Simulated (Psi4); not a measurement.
**doublet RbCl+: levels of theory compared**

Wanted: a comparison of 6 runs (U-wB97X/def2-TZVPP, UB3LYP/def2-TZVPP, UBHLYP/def2-TZVPP, UCAM-B3LYP/def2-TZVPP, UM06-2X/def2-TZVPP, UPBE0/def2-TZVPP) of doublet RbCl+. 

The results are computed with Psi4 1.11.

21 further runs of the same task are left out: 19 that didn't finish, 2 set aside as unsound or not needed.

## Step 1: The system as given

RbCl+ has 2 atoms, charge +1, and is taken as a doublet. As SMILES of the parent species, `[Cl][Rb]`. The shape is that of a PBE0-D4/def2-TZVP optimisation. That shape belongs to the parent species and isn't relaxed for this state.

Bond lengths: Cl1–Rb2 2.844 Å.

## Step 2: A single-point energy at U-wB97X/def2-TZVPP (core potential) (run 1)

Contents of calc.dat:

```
memory 2200 MB

molecule {
  1 2
  Cl     0.000000     0.000000    -0.064480
  Rb     0.000000     0.000000     2.779300
  symmetry c1
  no_reorient
  no_com
}

set globals {
  basis def2-TZVPP
  reference uks
  puream true
  e_convergence 1e-09
  d_convergence 1e-08
  scf_type pk
  dft_radial_points 99
  dft_spherical_points 590
  maxiter 100
}

result, w = energy('wb97x', return_wfn=True)
oeprop(w, 'MULLIKEN_CHARGES', 'WIBERG_LOWDIN_INDICES', 'LOWDIN_CHARGES', title='WB97X')
```

Run with:

```
$ psi4 calc.dat calc.out -n 1
```

calc.out:

```text
[...]
    !!!  WARNING: ECP capability is in beta. Please check occupations closely.  !!!
[...]
  Running in c1 symmetry.
[...]
  Nuclear repulsion =   28.470596611731569
[...]
  Multiplicity = 2
[...]
  Nalpha       = 13
  Nbeta        = 12
[...]
    Number of basis functions: 82
[...]
   @UKS iter   1:  -484.06185989219608   -5.03208e-01   2.88683e-03 DIIS/ADIIS
[...]
   @UKS iter   9:  -484.08309115962879   -5.85487e-12   7.56929e-09 DIIS
[...]
   @S^2 Observed:                7.534436158E-01
[...]
    Orbital Energies [Eh]
    ---------------------
    Alpha Occupied:
       1A   -101.727009     2A     -9.773580     3A     -7.545163
       4A     -7.523293     5A     -7.523014     6A     -1.590323
       7A     -1.161113     8A     -0.940241     9A     -0.939110
      10A     -0.938371    11A     -0.696833    12A     -0.645828
      13A     -0.642957
    Alpha Virtual:
      14A     -0.122796    15A     -0.079214    16A     -0.076433
      17A     -0.072624    18A     -0.051790    19A     -0.051679
      20A     -0.049022    21A     -0.045860    22A     -0.043356
      23A     -0.040707    24A     -0.006721    25A     -0.004143
[...]
  @UKS Final Energy:  -484.08309115962879
   => Energetics <=
    Nuclear Repulsion Energy =             28.4705966117315690
    One-Electron Energy =                -726.7423852918439025
    Two-Electron Energy =                 237.8123151721817976
    DFT Exchange-Correlation Energy =     -23.6236176516983107
    Empirical Dispersion Energy =           0.0000000000000000
    VV10 Nonlocal Energy =                  0.0000000000000000
    Total Energy =                       -484.0830911596287933
[...]
 Multipole Moments:
 ------------------------------------------------------------------------------------
     Multipole            Electronic (a.u.)      Nuclear  (a.u.)        Total (a.u.)
 ------------------------------------------------------------------------------------
 L = 1.  Multiply by 2.5417464519 to convert [e a0] to [Debye]
 Dipole X            :         -0.0000001            0.0000000           -0.0000001
 Dipole Y            :         -0.0000008            0.0000000           -0.0000008
 Dipole Z            :        -40.3495228           45.1976002            4.8480774
 Magnitude           :                                                    4.8480774
[...]
  Mulliken Charges: (a.u.)
   Center  Symbol    Alpha    Beta     Spin     Total
       1    CL     8.97317  7.97054  1.00262  0.05629
       2    RB     4.02683  4.02946 -0.00262  0.94371
   Total alpha = 13.00000, Total beta = 12.00000, Total charge =  1.00000
  Lowdin Charges: (a.u.)
   Center  Symbol    Alpha    Beta     Spin     Total
       1    CL     8.85614  7.86508  0.99106  0.27878
       2    RB     4.14386  4.13492  0.00894  0.72122
  Total alpha = 13.00000, Total beta = 12.00000, Total charge =  1.00000
[...]
```

It took 16 s on 1 thread of Intel Xeon at 2.50GHz (Skylake/Cascade Lake), shared host; peak memory 0.56 GiB.

## Step 3: Energy and forces at UB3LYP/def2-TZVPP (core potential) (run 2)

Contents of clrb.py:

```python
import psi4

psi4.set_memory('2200 MB')
psi4.set_num_threads(1)
psi4.set_output_file('run.log', False)

molecule = psi4.geometry("""
1 2
Cl     0.00000000     0.00000000    -0.12184954
Rb     0.00000000     0.00000000     5.25211582
units bohr
symmetry c1
no_reorient
no_com
""")

psi4.set_options({
    'basis': 'def2-TZVPP',
    'reference': 'uks',
    'puream': True,
    'e_convergence': 1e-09,
    'd_convergence': 1e-08,
    'scf_type': 'pk',
    'dft_radial_points': 99,
    'dft_spherical_points': 590,
    'maxiter': 100,
})

e_tot, wfn = psi4.gradient('b3lyp', return_wfn=True)
psi4.oeprop(wfn, 'MAYER_INDICES', 'MULLIKEN_CHARGES', 'LOWDIN_CHARGES', title='B3LYP')
print('gradient / Eh bohr^-1')
print(e_tot.np.round(6))
print(f'energy = {wfn.energy():.10f} Eh')
for k, v in sorted(psi4.core.scalar_variables().items()):
    print(f'{k:45s} {v:18.10f}')
```

Run with:

```
$ python clrb.py
```

run.log, cut to the lines that bear on the results:

```text
[...]
  Running in c1 symmetry.
[...]
  Nuclear repulsion =   28.470596617317977
[...]
  Multiplicity = 2
[...]
  Nalpha       = 13
  Nbeta        = 12
[...]
    Number of basis functions: 82
[...]
   @UKS iter   1:  -484.07611737852193   -3.42401e-01   3.32989e-03 DIIS/ADIIS
[...]
   @UKS iter   9:  -484.10046770813057   -8.52651e-12   7.64866e-09 DIIS
[...]
   @S^2 Observed:                7.531595678E-01
[...]
  @UKS Final Energy:  -484.10046770813057
   => Energetics <=
    Nuclear Repulsion Energy =             28.4705966173179768
    One-Electron Energy =                -726.7087567217646438
    Two-Electron Energy =                 239.8068470399098544
    DFT Exchange-Correlation Energy =     -25.6691546435936679
    Empirical Dispersion Energy =           0.0000000000000000
    VV10 Nonlocal Energy =                  0.0000000000000000
    Total Energy =                       -484.1004677081305658
[...]
 Multipole Moments:
 ------------------------------------------------------------------------------------
     Multipole            Electronic (a.u.)      Nuclear  (a.u.)        Total (a.u.)
 ------------------------------------------------------------------------------------
 L = 1.  Multiply by 2.5417464519 to convert [e a0] to [Debye]
 Dipole X            :          0.0000001            0.0000000            0.0000001
 Dipole Y            :         -0.0000001            0.0000000           -0.0000001
 Dipole Z            :        -40.3769889           45.1976002            4.8206113
 Magnitude           :                                                    4.8206113
[...]
  -Total Gradient:
     Atom            X                  Y                   Z
    ------   -----------------  -----------------  -----------------
       1        0.000000004387    -0.000000003193     0.028283482245
       2       -0.000000004384     0.000000003191    -0.028278769059
[...]
  Mulliken Charges: (a.u.)
   Center  Symbol    Alpha    Beta     Spin     Total
       1    CL     8.97008  7.96783  1.00225  0.06209
       2    RB     4.02992  4.03217 -0.00225  0.93791
   Total alpha = 13.00000, Total beta = 12.00000, Total charge =  1.00000
  Lowdin Charges: (a.u.)
   Center  Symbol    Alpha    Beta     Spin     Total
       1    CL     8.85363  7.86544  0.98820  0.28093
       2    RB     4.14637  4.13456  0.01180  0.71907
  Total alpha = 13.00000, Total beta = 12.00000, Total charge =  1.00000
[...]
```

On the terminal:

```text
gradient / Eh bohr^-1
[[ 0.       -0.        0.028283]
 [-0.        0.       -0.028279]]
energy = -484.1004677081 Eh
CURRENT ENERGY                                   -484.1004677081
CURRENT REFERENCE ENERGY                         -484.1004677081
DD SOLVATION ENERGY                                 0.0000000000
DFT FUNCTIONAL TOTAL ENERGY                      -484.1004677081
DFT TOTAL ENERGY                                 -484.1004677081
DFT VV10 ENERGY                                     0.0000000000
DFT XC ENERGY                                     -25.6691546436
GRID ELECTRONS ALPHA                               13.0000000641
GRID ELECTRONS BETA                                12.0000001205
GRID ELECTRONS TOTAL                               25.0000001846
NUCLEAR REPULSION ENERGY                           28.4705966173
ONE-ELECTRON ENERGY                              -726.7087567218
PCM POLARIZATION ENERGY                             0.0000000000
PE ENERGY                                           0.0000000000
SCF ITERATION ENERGY                             -484.1004677081
SCF ITERATIONS                                      9.0000000000
SCF TOTAL ENERGY                                 -484.1004677081
TWO-ELECTRON ENERGY                               239.8068470399
XC GRID RADIAL POINTS                              99.0000000000
XC GRID SPHERICAL POINTS                          590.0000000000
XC GRID TOTAL POINTS                           112658.0000000000
```

It took 21 s on 1 thread of Intel Xeon at 2.50GHz (Skylake/Cascade Lake), shared host; peak memory 0.52 GiB.

Runs 3 to 4 aren't shown in full; the table further down has their settings and results.

## Step 4: The energy at UM06-2X/def2-TZVPP (core potential) (run 5)

Contents of clrb.json:

```json
{
  "schema_name": "qcschema_input",
  "schema_version": 1,
  "molecule": {
    "schema_name": "qcschema_molecule",
    "schema_version": 2,
    "symbols": ["Cl", "Rb"],
    "geometry": [0.0, 0.0, -0.12184954, 0.0, 0.0, 5.25211582],
    "molecular_charge": 1,
    "molecular_multiplicity": 2,
    "fix_symmetry": "c1"
  },
  "driver": "energy",
  "model": {
    "method": "m06-2x",
    "basis": "def2-TZVPP"
  },
  "keywords": {
    "reference": "uks",
    "puream": true,
    "e_convergence": 1e-09,
    "d_convergence": 1e-08,
    "scf_type": "pk",
    "dft_radial_points": 99,
    "dft_spherical_points": 590,
    "maxiter": 100
  }
}
```

Run with:

```
$ psi4 --qcschema clrb.json -n 1 --memory 2200MB
```

stdout:

```text
[...]
    !!!  WARNING: ECP capability is in beta. Please check occupations closely.  !!!
[...]
  Running in c1 symmetry.
[...]
  Nuclear repulsion =   28.470596617317980
[...]
  Multiplicity = 2
[...]
  Nalpha       = 13
  Nbeta        = 12
[...]
    Number of basis functions: 82
[...]
   @UKS iter   1:  -483.98204470247919   -4.33583e-01   2.85336e-03 DIIS/ADIIS
[...]
   @UKS iter  24:  -484.00035729223657   -2.33058e-12   2.84689e-09 DIIS
[...]
   @S^2 Observed:                7.527840177E-01
[...]
    Orbital Energies [Eh]
    ---------------------
    Alpha Occupied:
       1A   -102.876795     2A    -10.033388     3A     -7.769914
       4A     -7.748909     5A     -7.748736     6A     -1.554542
       7A     -1.131231     8A     -0.898455     9A     -0.897644
      10A     -0.896912    11A     -0.651267    12A     -0.607398
      13A     -0.603989
    Alpha Virtual:
      14A     -0.179417    15A     -0.122346    16A     -0.120790
      17A     -0.116000    18A     -0.087424    19A     -0.087308
      20A     -0.081943    21A     -0.079692    22A     -0.078311
      23A     -0.059821    24A     -0.040669    25A     -0.038946
[...]
  @UKS Final Energy:  -484.00035729223657
   => Energetics <=
    Nuclear Repulsion Energy =             28.4705966173179803
    One-Electron Energy =                -726.7098162226675413
    Two-Electron Energy =                 229.3159182522985304
    DFT Exchange-Correlation Energy =     -15.0770559391854437
    Empirical Dispersion Energy =           0.0000000000000000
    VV10 Nonlocal Energy =                  0.0000000000000000
    Total Energy =                       -484.0003572922365720
[...]
 Multipole Moments:
 ------------------------------------------------------------------------------------
     Multipole            Electronic (a.u.)      Nuclear  (a.u.)        Total (a.u.)
 ------------------------------------------------------------------------------------
 L = 1.  Multiply by 2.5417464519 to convert [e a0] to [Debye]
 Dipole X            :          0.0000000            0.0000000            0.0000000
 Dipole Y            :          0.0000000            0.0000000            0.0000000
 Dipole Z            :         51.7565734          -50.6005685            1.1560049
 Magnitude           :                                                    1.1560049
[...]
```

The result, in JSON:

```text
{
 "driver": "energy",
 "model": {
  "method": "m06-2x",
  "basis": "def2-TZVPP"
 },
 "success": true,
 "return_result": -484.0003572922366,
 "properties": {
  "calcinfo_nbasis": 82,
  "calcinfo_nmo": 82,
  "calcinfo_nalpha": 13,
  "calcinfo_nbeta": 12,
  "calcinfo_natom": 2,
  "nuclear_repulsion_energy": 28.47059661731798,
  "return_energy": -484.0003572922366,
  "scf_one_electron_energy": -726.7098162226675,
  "scf_two_electron_energy": 229.31591825229853,
  "scf_xc_energy": -15.077055939185444,
  "scf_dipole_moment": [4.0382973473685515e-09, 8.593881106517595e-10, 1.1560049346244128],
  "scf_total_energy": -484.0003572922366,
  "scf_iterations": 24
 }
}
```

Run time: 35 s. Hardware: 1 thread of Intel Xeon at 2.50GHz (Skylake/Cascade Lake), shared host; peak memory 0.82 GiB.

## Step 5: The energy at UPBE0/def2-TZVPP (core potential) (run 6)

Contents of job.json:

```json
{
  "schema_name": "qcschema_input",
  "schema_version": 1,
  "molecule": {
    "schema_name": "qcschema_molecule",
    "schema_version": 2,
    "symbols": ["Cl", "Rb"],
    "geometry": [0.0, 0.0, -0.12184954, 0.0, 0.0, 5.25211582],
    "molecular_charge": 1,
    "molecular_multiplicity": 2,
    "fix_symmetry": "c1"
  },
  "driver": "energy",
  "model": {
    "method": "pbe0",
    "basis": "def2-TZVPP"
  },
  "keywords": {
    "reference": "uks",
    "puream": true,
    "e_convergence": 1e-09,
    "d_convergence": 1e-08,
    "scf_type": "pk",
    "dft_radial_points": 99,
    "dft_spherical_points": 590,
    "maxiter": 100,
    "scf_properties": ["MULLIKEN_CHARGES", "QUADRUPOLE", "WIBERG_LOWDIN_INDICES"]
  }
}
```

Run with:

```
$ psi4 --qcschema job.json -n 1 --memory 2200MB
```

stdout, cut to the lines that bear on the results:

```text
[...]
    !!!  WARNING: ECP capability is in beta. Please check occupations closely.  !!!
[...]
  Running in c1 symmetry.
[...]
  Nuclear repulsion =   28.470596617317980
[...]
  Multiplicity = 2
[...]
  Nalpha       = 13
  Nbeta        = 12
[...]
    Number of basis functions: 82
[...]
   @UKS iter   1:  -483.89704959138874   -3.67857e-01   3.13671e-03 ADIIS/DIIS
[...]
   @UKS iter   9:  -483.91997326584760   -1.11982e-11   9.41249e-09 DIIS
[...]
   @S^2 Observed:                7.540936647E-01
[...]
  @UKS Final Energy:  -483.91997326584760
   => Energetics <=
    Nuclear Repulsion Energy =             28.4705966173179803
    One-Electron Energy =                -726.6843818511919153
    Two-Electron Energy =                 238.2405748926171611
    DFT Exchange-Correlation Energy =     -23.9467629245908213
    Empirical Dispersion Energy =           0.0000000000000000
    VV10 Nonlocal Energy =                  0.0000000000000000
    Total Energy =                       -483.9199732658476591
[...]
 Multipole Moments:
 ------------------------------------------------------------------------------------
     Multipole            Electronic (a.u.)      Nuclear  (a.u.)        Total (a.u.)
 ------------------------------------------------------------------------------------
 L = 1.  Multiply by 2.5417464519 to convert [e a0] to [Debye]
 Dipole X            :          0.0000000            0.0000000            0.0000000
 Dipole Y            :          0.0000000            0.0000000            0.0000000
 Dipole Z            :         51.7382483          -50.6005685            1.1376798
 Magnitude           :                                                    1.1376798
 L = 2.  Multiply by 1.3450342976 to convert [e a0^2] to [Debye ang]
 Quadrupole XX       :        -16.5200661            0.0000000          -16.5200661
 Quadrupole XY       :          0.1308326            0.0000000            0.1308326
[...]
  Mulliken Charges: (a.u.)
   Center  Symbol    Alpha    Beta     Spin     Total
       1    CL     8.97373  7.97114  1.00259  0.05513
       2    RB     4.02627  4.02886 -0.00259  0.94487
   Total alpha = 13.00000, Total beta = 12.00000, Total charge =  1.00000
  Wiberg Bond Indices using Orthogonal Lowdin Orbitals:
  Total Bond Index:
  Irrep: 1 Size: 2 x 2
                 1                   2
[...]
```

The result, in JSON:

```text
{
 "driver": "energy",
 "model": {
  "method": "pbe0",
  "basis": "def2-TZVPP"
 },
 "success": true,
 "return_result": -483.9199732658476,
 "properties": {
  "calcinfo_nbasis": 82,
  "calcinfo_nmo": 82,
  "calcinfo_nalpha": 13,
  "calcinfo_nbeta": 12,
  "calcinfo_natom": 2,
  "nuclear_repulsion_energy": 28.47059661731798,
  "return_energy": -483.9199732658476,
  "scf_one_electron_energy": -726.6843818511919,
  "scf_two_electron_energy": 238.24057489261716,
  "scf_xc_energy": -23.94676292459082,
  "scf_dipole_moment": [3.9391359078879987e-08, 3.1831834863862177e-09, 1.137679830005574],
  "scf_total_energy": -483.9199732658476,
  "scf_iterations": 9
 }
}
```

It took 13 s on 1 thread of Intel Xeon at 2.50GHz (Skylake/Cascade Lake), shared host; peak memory 0.52 GiB.

## Step 6: The series

```tsv
run	level	task	energy (Eh)	HOMO energy (eV)	LUMO energy (eV)	⟨S²⟩	wall time
1	U-wB97X/def2-TZVPP (core potential)	energy	-484.083091	-17.03	-8.89	0.753	16 s
2	UB3LYP/def2-TZVPP (core potential)	gradient	-484.100468	-14.24	-11.66	0.753	21 s
3	UBHLYP/def2-TZVPP (core potential)	energy	-484.037745	-15.85	-9.80	0.755	14 s
4	UCAM-B3LYP/def2-TZVPP (core potential)	energy	-484.065271	-15.97	-9.99	0.753	19 s
5	UM06-2X/def2-TZVPP (core potential)	energy	-484.000357	-15.87	-10.01	0.753	35 s
6	UPBE0/def2-TZVPP (core potential)	energy	-483.919973	-14.51	-11.17	0.754	13 s
```

## Step 7: What came out

| quantity | value |
| --- | --- |
| run 6: total energy | -483.91997 Eh |
| run 6: HOMO energy (highest over α and β) | -14.51 eV |
| run 6: LUMO energy (lowest over α and β) | -11.17 eV |
| run 6: ⟨S²⟩ | 0.754 |

Totals of different functionals can't be ranked against each other. All runs together took 2 min, the longest 35 s.
